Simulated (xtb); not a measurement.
**GFN2-xTB run of C3H4OSe (SMILES C[Se]C=C=O)**

Aim: the vertical singlet–triplet gap of C3H4OSe at GFN2-xTB, from 2 runs. 

Program for the calculation: xtb 6.7.1.

8 further runs of the same task are left out: 8 set aside as unsound or not needed.

## (1) The structure to begin with

The species is C3H4OSe (9 atoms), meant as a singlet with charge 0. As SMILES, `C[Se]C=C=O`. Geometry: a GFN2-xTB relaxation, a rough one for these elements and not checked as a minimum. This is one conformer, not always the lowest.

Bond lengths: C1–Se2 1.964 Å, Se2–C3 1.927 Å, C3–C4 1.294 Å, C4–O5 1.160 Å, C1–H6 1.087 Å, C1–H7 1.087 Å, C1–H8 1.087 Å, C3–H9 1.073 Å. Some angles: C1–Se2–C3 98.5°, Se2–C3–C4 113.6°, C3–C4–O5 175.0°, Se2–C1–H6 107.2°, Se2–C1–H7 109.2°, Se2–C1–H8 109.3°, Se2–C3–H9 119.2°, C4–C3–H9 126.9°, H6–C1–H7 110.2°, H6–C1–H8 110.2°.

## (2) Energy and gradient at GFN2-xTB

Contents of xtb.inp:

```
$chrg 0
$spin 0
$end
```

Contents of mol.xyz:

```xyz
9
C3H4OSe
C     -0.632470    -1.178540    -0.868020
Se     1.001190    -0.886500     0.182060
C      0.441640     0.683850     1.148260
C      0.818840     1.792320     0.597480
O      1.164880     2.735170     0.016620
H     -0.486200    -2.089920    -1.441500
H     -0.782870    -0.335090    -1.536860
H     -1.478020    -1.290400    -0.194530
H     -0.047000     0.569110     2.096500
```

The run is started by

```
$ xtb mol.xyz --grad --input xtb.inp --gfn 2 --json > run.log
```

What it wrote:

```text
* xtb version 6.7.1
[...]
          :  # basis functions                  30          :
[...]
          :  # electrons                        28          :
[...]
          :  Hamiltonian                  GFN2-xTB          :
[...]
          :  net charge                          0          :
          :  unpaired electrons                  0          :
[...]
   *** convergence criteria satisfied after 12 iterations ***
[...]
         ::                     SUMMARY                     ::
         :::::::::::::::::::::::::::::::::::::::::::::::::::::
         :: total energy             -15.647617709312 Eh    ::
         :: gradient norm              0.000759293565 Eh/a0 ::
         :: HOMO-LUMO gap              2.525154554488 eV    ::
         ::.................................................::
         :: SCC energy               -15.844642204245 Eh    ::
         :: -> isotropic ES            0.015640983537 Eh    ::
         :: -> anisotropic ES          0.002029284532 Eh    ::
         :: -> anisotropic XC          0.008014977050 Eh    ::
         :: -> dispersion             -0.005377872199 Eh    ::
         :: repulsion energy           0.197024494933 Eh    ::
         :: add. restraining           0.000000000000 Eh    ::
         :: total charge               0.000000000000 e     ::
         :::::::::::::::::::::::::::::::::::::::::::::::::::::
[...]
        14        2.0000           -0.3718948             -10.1198 (HOMO)
        15                         -0.2790971              -7.5946 (LUMO)
[...]
     #   Z          covCN         q      C6AA      α(0)
     1   6 C        3.741    -0.076    22.035     6.698
     2  34 Se       2.076    -0.131   240.168    27.004
     3   6 C        2.878    -0.107    30.691     9.082
     4   6 C        1.975     0.250    25.288     8.121
     5   8 O        0.856    -0.222    18.431     5.756
     6   1 H        0.925     0.068     2.105     2.269
     7   1 H        0.925     0.062     2.177     2.307
     8   1 H        0.925     0.065     2.141     2.288
     9   1 H        0.926     0.091     1.872     2.139
[...]
     #   Z sym  total        # sym  WBO       # sym  WBO       # sym  WBO
 ---------------------------------------------------------------------------
     1   6 C    3.985 --     2 Se   1.041     7 H    0.971     8 H    0.970
                             6 H    0.966
     2  34 Se   2.324 --     1 C    1.041     3 C    0.975     4 C    0.110
                             5 O    0.102
     3   6 C    3.892 --     4 C    1.741     2 Se   0.975     9 H    0.921
                             5 O    0.236
     4   6 C    3.895 --     5 O    2.008     3 C    1.741     2 Se   0.110
     5   8 O    2.382 --     4 C    2.008     3 C    0.236     2 Se   0.102
     6   1 H    0.994 --     1 C    0.966
     7   1 H    0.996 --     1 C    0.971
     8   1 H    0.996 --     1 C    0.970
     9   1 H    0.992 --     3 C    0.921
 ---------------------------------------------------------------------------
[...]
molecular dipole:
                 x           y           z       tot (Debye)
 q only:       -0.692      -0.418       0.094
   full:       -0.920      -0.314       0.088       2.481
molecular quadrupole (traceless):
[...]
          | TOTAL ENERGY              -15.647617709312 Eh   |
          | GRADIENT NORM               0.000759293565 Eh/α |
          | HOMO-LUMO GAP               2.525154554488 eV   |
           -------------------------------------------------
[...]
```

Standard error:

```text
normal termination of xtb
```

Run time: 0.029 s. Hardware: 1 thread of Intel Xeon 6975P-C (Granite Rapids), shared host.

## (3) The triplet, same level

Contents of .CHRG:

```
0
```

Contents of .UHF:

```
2
```

Contents of mol.xyz:

```xyz
9

C     -0.63247    -1.17854    -0.86802
Se     1.00119    -0.88650     0.18206
C      0.44164     0.68385     1.14826
C      0.81884     1.79232     0.59748
O      1.16488     2.73517     0.01662
H     -0.48620    -2.08992    -1.44150
H     -0.78287    -0.33509    -1.53686
H     -1.47802    -1.29040    -0.19453
H     -0.04700     0.56911     2.09650
```

The run is started by

```
$ xtb mol.xyz --gfn 2 --grad --parallel 1 > run.log
```

What it wrote, shortened:

```text
* xtb version 6.7.1
[...]
          :  # basis functions                  30          :
[...]
          :  # electrons                        28          :
[...]
          :  Hamiltonian                  GFN2-xTB          :
[...]
          :  net charge                          0          :
          :  unpaired electrons                  2          :
[...]
   *** convergence criteria satisfied after 16 iterations ***
[...]
         ::                     SUMMARY                     ::
         :::::::::::::::::::::::::::::::::::::::::::::::::::::
         :: total energy             -15.528693042905 Eh    ::
         :: gradient norm              0.114582673911 Eh/a0 ::
         :: HOMO-LUMO gap              1.393944937172 eV    ::
         ::.................................................::
         :: SCC energy               -15.725717537837 Eh    ::
         :: -> isotropic ES            0.016476980124 Eh    ::
         :: -> anisotropic ES          0.001381023392 Eh    ::
         :: -> anisotropic XC          0.005893950368 Eh    ::
         :: -> dispersion             -0.005394349572 Eh    ::
         :: repulsion energy           0.197024494933 Eh    ::
         :: add. restraining           0.000000000000 Eh    ::
         :: total charge               0.000000000000 e     ::
         :::::::::::::::::::::::::::::::::::::::::::::::::::::
[...]
        15        1.0000           -0.2594729              -7.0606 (HOMO)
        16                         -0.2082463              -5.6667 (LUMO)
[...]
molecular dipole:
                 x           y           z       tot (Debye)
 q only:       -0.746      -1.104       0.011
   full:       -1.105      -0.888       0.097       3.611
molecular quadrupole (traceless):
[...]
          | TOTAL ENERGY              -15.528693042905 Eh   |
          | GRADIENT NORM               0.114582673911 Eh/α |
          | HOMO-LUMO GAP               1.393944937172 eV   |
           -------------------------------------------------
[...]
```

Standard error:

```text
normal termination of xtb
```

Run time: 0.029 s. Hardware: 1 thread of Intel Xeon 6975P-C (Granite Rapids), shared host.

## (4) What came out

At GFN2-xTB:

```
                                        quantity          value
                           singlet: total energy   -15.64762 Eh
                          singlet: dipole moment         2.48 D
                            singlet: HOMO energy      -10.12 eV
                            singlet: LUMO energy       -7.59 eV
                          singlet: HOMO–LUMO gap        2.53 eV
                      singlet: dispersion energy  -14.12 kJ/mol
               singlet: largest force on an atom     0.025 eV/Å
         singlet: mean polarisability (D4 model)     65.7 bohr³
                           triplet: total energy   -15.52869 Eh
                          triplet: dipole moment         3.61 D
            triplet: HOMO energy (partly filled)       -7.06 eV
                            triplet: LUMO energy       -5.67 eV
                      triplet: dispersion energy  -14.16 kJ/mol
               triplet: largest force on an atom     3.667 eV/Å
         triplet: mean polarisability (D4 model)     65.7 bohr³
vertical energy of the triplet above the singlet       3.236 eV
```

In words: The method runs without spin polarisation, so open shells lack the exchange term that lowers high spin: such gaps come out too high and can have the wrong sign. At this shape the triplet lies 3.24 eV (75 kcal/mol) above the singlet.
